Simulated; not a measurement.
# C2H6BNS: two geometries relaxed, part 2 of 2

Aim: relax the geometries before and after the inversion of the pyramid at N3, and see whether they are two minima and how far apart in energy. SMILES of the start: BC1(N)CS1.

RKS B3LYP/def2-SVP.

### 4 End point B

The second end starts from a geometry with the move made by hand.

The input, input.yaml:

```yaml
crystal:
  periodic: [false, false, false]
  atoms:
    - { symbol: B, position_ang: [-1.4302, -0.1737, 0.2246] }
    - { symbol: C, position_ang: [0.0813, 0.1536, 0.0474] }
    - { symbol: "N", position_ang: [0.9381, -0.1628, 1.1478] }
    - { symbol: C, position_ang: [0.7729, 0.0516, -1.2811] }
    - { symbol: S, position_ang: [0.4783, 1.7778, -0.7261] }
    - { symbol: H, position_ang: [-1.9373, -0.2878, 1.286] }
    - { symbol: H, position_ang: [-2.165, -0.1176, -0.7254] }
    - { symbol: H, position_ang: [1.60808, -0.90053, 0.89622] }
    - { symbol: H, position_ang: [1.50864, 0.70739, 1.46613] }
    - { symbol: H, position_ang: [1.7661, -0.2732, -1.2667] }
    - { symbol: H, position_ang: [0.0087, -0.2282, -2.0926] }
basis:
  gaussian: { orbitals: def2-SVP }
hamiltonian:
  xc: b3lyp
relax:
  f_tol: 0.015
  max_steps: 40
output:
  orbitals: {}
```

Started as:

```sh
> dft run input.yaml --threads 2 --pin off --max-ram 3072MiB --backend cpu --events-out ev --progress --plain --runs-dir out
```

What it wrote:

```text
Warning: RAYON_NUM_THREADS=2 ignored (pool sized by the plan → 2); use --threads N
The last accepted step is kept in <dir> (removed where the run ends without a failure and the disk answers)
Engine: dft, x86_64-unknown-linux-gnu
Functional definition: B3LYP
  parameter a0 = 0.2
  parameter ax = 0.72
  parameter ac = 0.81
  exchange = (1 - a0 - ax)*slater_x + ax*b88_x + a0*exact_x
  correlation = (1 - ac)*vwn_rpa_c + ac*lyp_c
1165 factors; integrals over basis functions are off by at most 3.6e-4 eV
mean field evaluation 1: about -15157.2528 eV, gradient 5.8e1 eV
mean field evaluation 2: about -15138.4136 eV, gradient 1.0e2 eV
mean field evaluation 4: about -15165.3759 eV, gradient 4.7e0 eV
mean field evaluation 8: about -15165.4612 eV, gradient 4.3e-1 eV
mean field evaluation 16: about -15165.4617 eV, gradient 5.3e-5 eV
mean field -15165.46172163 eV, -557.3204387509 hartree, gradient 5.3e-5 eV, S^2 0.000000; 0 other end points of the search recorded, 0 dependent functions left out
the calculation of the forces begins
reference -15165.46196530 eV, -557.3204477056 hartree; 23, 23 occupied and 81, 81 virtual orbitals, 1165 factors
relax step   1: F+E_penalty+E_count = -15165.46172163 eV  Δ(F+E_penalty+E_count) = +0.000e0 eV  max|allowed force component| = 4.248e0 eV/Å  Δτ_max = 0.0000 Å  (28 SCF iters, accepted)
these checks for a lower state are left out or cut short: starts, cluster_reference, orbital_swaps, neighbouring_geometries, increment
1165 factors; integrals over basis functions are off by at most 3.7e-4 eV
mean field -15165.81129838 eV, -557.3332854594 hartree, gradient 2.4e-5 eV, S^2 0.000000; 0 other end points of the search recorded, 0 dependent functions left out
the calculation of the forces begins
reference -15165.81154494 eV, -557.3332945201 hartree; 23, 23 occupied and 81, 81 virtual orbitals, 1165 factors
relax step   2: F+E_penalty+E_count = -15165.81129838 eV  Δ(F+E_penalty+E_count) = -3.496e-1 eV  max|allowed force component| = 1.316e0 eV/Å  Δτ_max = 0.1684 Å  (29 SCF iters, accepted)
these checks for a lower state are left out or cut short: starts, cluster_reference, orbital_swaps, neighbouring_geometries, increment
1165 factors; integrals over basis functions are off by at most 4.3e-4 eV
mean field evaluation 32: about -15165.9634 eV, gradient 2.6e-5 eV
mean field -15165.96341969 eV, -557.3388758144 hartree, gradient 2.6e-5 eV, S^2 0.000000; 0 other end points of the search recorded, 0 dependent functions left out
the calculation of the forces begins
reference -15165.96366625 eV, -557.3388848754 hartree; 23, 23 occupied and 81, 81 virtual orbitals, 1165 factors
relax step   3: F+E_penalty+E_count = -15165.96341969 eV  Δ(F+E_penalty+E_count) = -1.521e-1 eV  max|allowed force component| = 5.600e-1 eV/Å  Δτ_max = 0.0998 Å  (29 SCF iters, accepted)
these checks for a lower state are left out or cut short: starts, cluster_reference, orbital_swaps, neighbouring_geometries, increment
1165 factors; integrals over basis functions are off by at most 4.2e-4 eV
mean field -15166.07531505 eV, -557.3429878931 hartree, gradient 9.5e-6 eV, S^2 0.000000; 0 other end points of the search recorded, 0 dependent functions left out
the calculation of the forces begins
reference -15166.07556073 eV, -557.3429969215 hartree; 23, 23 occupied and 81, 81 virtual orbitals, 1165 factors
relax step   4: F+E_penalty+E_count = -15166.07531505 eV  Δ(F+E_penalty+E_count) = -1.119e-1 eV  max|allowed force component| = 4.735e-1 eV/Å  Δτ_max = 0.1583 Å  (30 SCF iters, accepted)
these checks for a lower state are left out or cut short: starts, cluster_reference, orbital_swaps, neighbouring_geometries, increment
1165 factors; integrals over basis functions are off by at most 4.0e-4 eV
mean field -15166.17572085 eV, -557.3466777382 hartree, gradient 1.4e-5 eV, S^2 0.000000; 0 other end points of the search recorded, 0 dependent functions left out
the calculation of the forces begins
reference -15166.17596626 eV, -557.3466867566 hartree; 23, 23 occupied and 81, 81 virtual orbitals, 1165 factors
relax step   5: F+E_penalty+E_count = -15166.17572085 eV  Δ(F+E_penalty+E_count) = -1.004e-1 eV  max|allowed force component| = 1.252e0 eV/Å  Δτ_max = 0.1957 Å  (30 SCF iters, accepted)
these checks for a lower state are left out or cut short: starts, cluster_reference, orbital_swaps, neighbouring_geometries, increment
1165 factors; integrals over basis functions are off by at most 4.2e-4 eV
mean field -15166.40166954 eV, -557.3549811995 hartree, gradient 2.0e-5 eV, S^2 0.000000; 0 other end points of the search recorded, 0 dependent functions left out
the calculation of the forces begins
reference -15166.40191378 eV, -557.3549901748 hartree; 23, 23 occupied and 81, 81 virtual orbitals, 1165 factors
relax step   6: F+E_penalty+E_count = -15166.40166954 eV  Δ(F+E_penalty+E_count) = -2.259e-1 eV  max|allowed force component| = 7.836e-1 eV/Å  Δτ_max = 0.2000 Å  (29 SCF iters, accepted)
these checks for a lower state are left out or cut short: starts, cluster_reference, orbital_swaps, neighbouring_geometries, increment
1165 factors; integrals over basis functions are off by at most 4.2e-4 eV
mean field -15166.60715200 eV, -557.3625325403 hartree, gradient 2.5e-5 eV, S^2 0.000000; 0 other end points of the search recorded, 0 dependent functions left out
the calculation of the forces begins
reference -15166.60739359 eV, -557.3625414189 hartree; 23, 23 occupied and 81, 81 virtual orbitals, 1165 factors
relax step   7: F+E_penalty+E_count = -15166.60715200 eV  Δ(F+E_penalty+E_count) = -2.055e-1 eV  max|allowed force component| = 1.027e0 eV/Å  Δτ_max = 0.1962 Å  (29 SCF iters, accepted)
these checks for a lower state are left out or cut short: starts, cluster_reference, orbital_swaps, neighbouring_geometries, increment
1165 factors; integrals over basis functions are off by at most 4.2e-4 eV
mean field evaluation 64: about -15166.7552 eV, gradient 1.5e-3 eV
mean field -15166.75524980 eV, -557.3679750343 hartree, gradient 9.7e-6 eV, S^2 0.000000; 0 other end points of the search recorded, 0 dependent functions left out
the calculation of the forces begins
reference -15166.75549004 eV, -557.3679838627 hartree; 23, 23 occupied and 81, 81 virtual orbitals, 1165 factors
relax step   8: F+E_penalty+E_count = -15166.75524980 eV  Δ(F+E_penalty+E_count) = -1.481e-1 eV  max|allowed force component| = 1.090e0 eV/Å  Δτ_max = 0.1952 Å  (31 SCF iters, accepted)
these checks for a lower state are left out or cut short: starts, cluster_reference, orbital_swaps, neighbouring_geometries, increment
1165 factors; integrals over basis functions are off by at most 4.6e-4 eV
mean field -15166.84901525 eV, -557.3714208510 hartree, gradient 9.3e-6 eV, S^2 0.000000; 0 other end points of the search recorded, 0 dependent functions left out
the calculation of the forces begins
reference -15166.84925478 eV, -557.3714296537 hartree; 23, 23 occupied and 81, 81 virtual orbitals, 1165 factors
relax step   9: F+E_penalty+E_count = -15166.84901525 eV  Δ(F+E_penalty+E_count) = -9.377e-2 eV  max|allowed force component| = 1.413e0 eV/Å  Δτ_max = 0.1977 Å  (30 SCF iters, accepted)
these checks for a lower state are left out or cut short: starts, cluster_reference, orbital_swaps, neighbouring_geometries, increment
1165 factors; integrals over basis functions are off by at most 4.2e-4 eV
mean field -15166.96855736 eV, -557.3758139426 hartree, gradient 1.2e-5 eV, S^2 0.000000; 0 other end points of the search recorded, 0 dependent functions left out
the calculation of the forces begins
reference -15166.96879722 eV, -557.3758227571 hartree; 23, 23 occupied and 81, 81 virtual orbitals, 1165 factors
relax step  10: F+E_penalty+E_count = -15166.96855736 eV  Δ(F+E_penalty+E_count) = -1.195e-1 eV  max|allowed force component| = 5.658e-1 eV/Å  Δτ_max = 0.2000 Å  (30 SCF iters, accepted)
these checks for a lower state are left out or cut short: starts, cluster_reference, orbital_swaps, neighbouring_geometries, increment
1165 factors; integrals over basis functions are off by at most 4.3e-4 eV
mean field -15166.82262123 eV, -557.3704508888 hartree, gradient 1.1e-5 eV, S^2 0.000000; 0 other end points of the search recorded, 0 dependent functions left out
the calculation of the forces begins
reference -15166.82286506 eV, -557.3704598492 hartree; 23, 23 occupied and 81, 81 virtual orbitals, 1165 factors
relax step  11: F+E_penalty+E_count = -15166.82262123 eV  Δ(F+E_penalty+E_count) = +1.459e-1 eV  max|allowed force component| = 1.128e0 eV/Å  Δτ_max = 0.1856 Å  (30 SCF iters, rejected (line search))
these checks for a lower state are left out or cut short: starts, cluster_reference, orbital_swaps, neighbouring_geometries, increment
1165 factors; integrals over basis functions are off by at most 4.3e-4 eV
mean field -15166.98578069 eV, -557.3764468883 hartree, gradient 1.6e-5 eV, S^2 0.000000; 0 other end points of the search recorded, 0 dependent functions left out
the calculation of the forces begins
reference -15166.98602206 eV, -557.3764557585 hartree; 23, 23 occupied and 81, 81 virtual orbitals, 1165 factors
relax step  12: F+E_penalty+E_count = -15166.98578069 eV  Δ(F+E_penalty+E_count) = -1.722e-2 eV  max|allowed force component| = 2.002e-1 eV/Å  Δτ_max = 0.0834 Å  (30 SCF iters, accepted)
these checks for a lower state are left out or cut short: starts, cluster_reference, orbital_swaps, neighbouring_geometries, increment
1165 factors; integrals over basis functions are off by at most 4.3e-4 eV
mean field evaluation 96: about -15166.9335 eV, gradient 2.0e0 eV
mean field -15166.98624683 eV, -557.3764640185 hartree, gradient 2.5e-5 eV, S^2 0.000000; 0 other end points of the search recorded, 0 dependent functions left out
the calculation of the forces begins
reference -15166.98648752 eV, -557.3764728637 hartree; 23, 23 occupied and 81, 81 virtual orbitals, 1165 factors
relax step  13: F+E_penalty+E_count = -15166.98624683 eV  Δ(F+E_penalty+E_count) = -4.661e-4 eV  max|allowed force component| = 2.314e-1 eV/Å  Δτ_max = 0.0237 Å  (31 SCF iters, accepted)
these checks for a lower state are left out or cut short: starts, cluster_reference, orbital_swaps, neighbouring_geometries, increment
1165 factors; integrals over basis functions are off by at most 4.2e-4 eV
mean field -15166.98913566 eV, -557.3765701809 hartree, gradient 2.5e-5 eV, S^2 0.000000; 0 other end points of the search recorded, 0 dependent functions left out
the calculation of the forces begins
reference -15166.98937610 eV, -557.3765790172 hartree; 23, 23 occupied and 81, 81 virtual orbitals, 1165 factors
relax step  14: F+E_penalty+E_count = -15166.98913566 eV  Δ(F+E_penalty+E_count) = -2.889e-3 eV  max|allowed force component| = 8.727e-2 eV/Å  Δτ_max = 0.0294 Å  (31 SCF iters, accepted)
these checks for a lower state are left out or cut short: starts, cluster_reference, orbital_swaps, neighbouring_geometries, increment
1165 factors; integrals over basis functions are off by at most 4.2e-4 eV
mean field -15166.98947042 eV, -557.3765824834 hartree, gradient 1.8e-5 eV, S^2 0.000000; 0 other end points of the search recorded, 0 dependent functions left out
the calculation of the forces begins
reference -15166.98971097 eV, -557.3765913234 hartree; 23, 23 occupied and 81, 81 virtual orbitals, 1165 factors
relax step  15: F+E_penalty+E_count = -15166.98947042 eV  Δ(F+E_penalty+E_count) = -3.348e-4 eV  max|allowed force component| = 3.899e-2 eV/Å  Δτ_max = 0.0118 Å  (25 SCF iters, accepted)
these checks for a lower state are left out or cut short: starts, cluster_reference, orbital_swaps, neighbouring_geometries, increment
1165 factors; integrals over basis functions are off by at most 4.2e-4 eV
mean field -15166.98950074 eV, -557.3765835976 hartree, gradient 2.4e-5 eV, S^2 0.000000; 0 other end points of the search recorded, 0 dependent functions left out
the calculation of the forces begins
reference -15166.98974125 eV, -557.3765924362 hartree; 23, 23 occupied and 81, 81 virtual orbitals, 1165 factors
relax step  16: F+E_penalty+E_count = -15166.98950074 eV  Δ(F+E_penalty+E_count) = -3.032e-5 eV  max|allowed force component| = 2.649e-2 eV/Å  Δτ_max = 0.0094 Å  (24 SCF iters, accepted)
these checks for a lower state are left out or cut short: starts, cluster_reference, orbital_swaps, neighbouring_geometries, increment
1165 factors; integrals over basis functions are off by at most 4.2e-4 eV
mean field -15166.98955976 eV, -557.3765857663 hartree, gradient 1.5e-5 eV, S^2 0.000000; 0 other end points of the search recorded, 0 dependent functions left out
the calculation of the forces begins
reference -15166.98980035 eV, -557.3765946078 hartree; 23, 23 occupied and 81, 81 virtual orbitals, 1165 factors
relax step  17: F+E_penalty+E_count = -15166.98955976 eV  Δ(F+E_penalty+E_count) = -5.901e-5 eV  max|allowed force component| = 1.372e-2 eV/Å  Δτ_max = 0.0043 Å  (24 SCF iters, accepted)
1165 factors; integrals over basis functions are off by at most 4.2e-4 eV
mean field evaluation 128: about -15166.9485 eV, gradient 1.4e-1 eV
mean field -15166.98955976 eV, -557.3765857663 hartree, gradient 1.5e-5 eV, S^2 0.000000; 1 other end points of the search recorded, 0 dependent functions left out
the calculation of the forces begins
reference -15166.98980035 eV, -557.3765946078 hartree; 23, 23 occupied and 81, 81 virtual orbitals, 1165 factors
Total energy: -15166.98980035 eV, -557.3765946078 hartree
Atom 0 at    -1.264228     0.268360     0.161814 Å, force    -0.001606    -0.001969    -0.007088 eV/Å
Atom 1 at     0.236068    -0.211958     0.060436 Å, force    -0.000671    -0.002838    -0.000844 eV/Å
Atom 2 at     1.095912    -0.404845     1.054344 Å, force     0.013449    -0.001248     0.013720 eV/Å
Atom 3 at     0.681054     0.040040    -1.323495 Å, force    -0.005147    -0.002812    -0.001738 eV/Å
Atom 4 at    -0.212930     1.642228    -0.980934 Å, force    -0.000273     0.005851    -0.002714 eV/Å
Atom 5 at    -1.639051     0.664999     1.246432 Å, force    -0.001948     0.000747     0.003553 eV/Å
Atom 6 at    -2.067157    -0.289210    -0.554757 Å, force    -0.000042     0.000896     0.000989 eV/Å
Atom 7 at     2.101589    -0.400444     0.909882 Å, force    -0.002988    -0.000199    -0.003383 eV/Å
Atom 8 at     0.765912    -0.341413     2.011958 Å, force    -0.003045    -0.000227    -0.004175 eV/Å
Atom 9 at     1.762422     0.126872    -1.511877 Å, force     0.002707     0.000765     0.000770 eV/Å
Atom 10 at     0.170029    -0.548068    -2.097553 Å, force    -0.000435     0.001034     0.000911 eV/Å
Dipole moment:     0.892806    -0.414582     0.280103 e Å
```

Wall time 29 s (2 threads of INTEL XEON PLATINUM 8581C at 2.30GHz (Emerald Rapids), shared host); peak memory 0.24 GiB.

Step by step:

```tsv
step	energy from step 1 (eV)	largest force component (eV/Å)
1	0.0000	4.2478
2	-0.3496	1.3165
3	-0.5017	0.5600
4	-0.6136	0.4735
5	-0.7140	1.2522
6	-0.9399	0.7836
7	-1.1454	1.0268
8	-1.2935	1.0896
9	-1.3873	1.4128
10	-1.5068	0.5658
11x	-1.3609	1.1280
12	-1.5241	0.2002
13	-1.5245	0.2314
14	-1.5274	0.0873
15	-1.5277	0.0390
16	-1.5278	0.0265
17	-1.5278	0.0137
```

Step 1 is the start. 1 step was tried and not accepted (marked x).

After: Bond lengths: B1–C2 1.579 Å, C2–N3 1.328 Å, C2–C4 1.475 Å, B1–S5 2.073 Å, C4–S5 1.866 Å, B1–H6 1.214 Å, B1–H7 1.212 Å, N3–H8 1.016 Å, N3–H9 1.015 Å, C4–H10 1.101 Å, C4–H11 1.098 Å. Angles (14 of 19 angles, heavy atoms first): B1–C2–N3 127.7°, B1–C2–C4 107.2°, N3–C2–C4 122.1°, C2–B1–S5 71.6°, C2–C4–S5 80.2°, B1–S5–C4 77.0°, C2–B1–H6 116.8°, C2–B1–H7 116.9°, S5–B1–H6 115.6°, S5–B1–H7 108.4°, C2–N3–H8 122.3°, C2–N3–H9 119.1°, C2–C4–H10 118.0°, C2–C4–H11 115.4°.

Pairs that crossed the distance rule for bonds on the way: came closer B1–S5; moved apart C2–S5.

### 5 Outcome

What follows sums up all 2 parts.

| quantity | value |
| --- | --- |
| end A | 16 moves, 1.378 eV lower |
| end B | 15 moves, 1.528 eV lower |
| largest difference between the ends | 0.00 Å |
| end B relative to end A | -0.000 eV |

The two relaxations end at one structure, within 0.00 Å: no second minimum was found from this start, which doesn't rule one out.
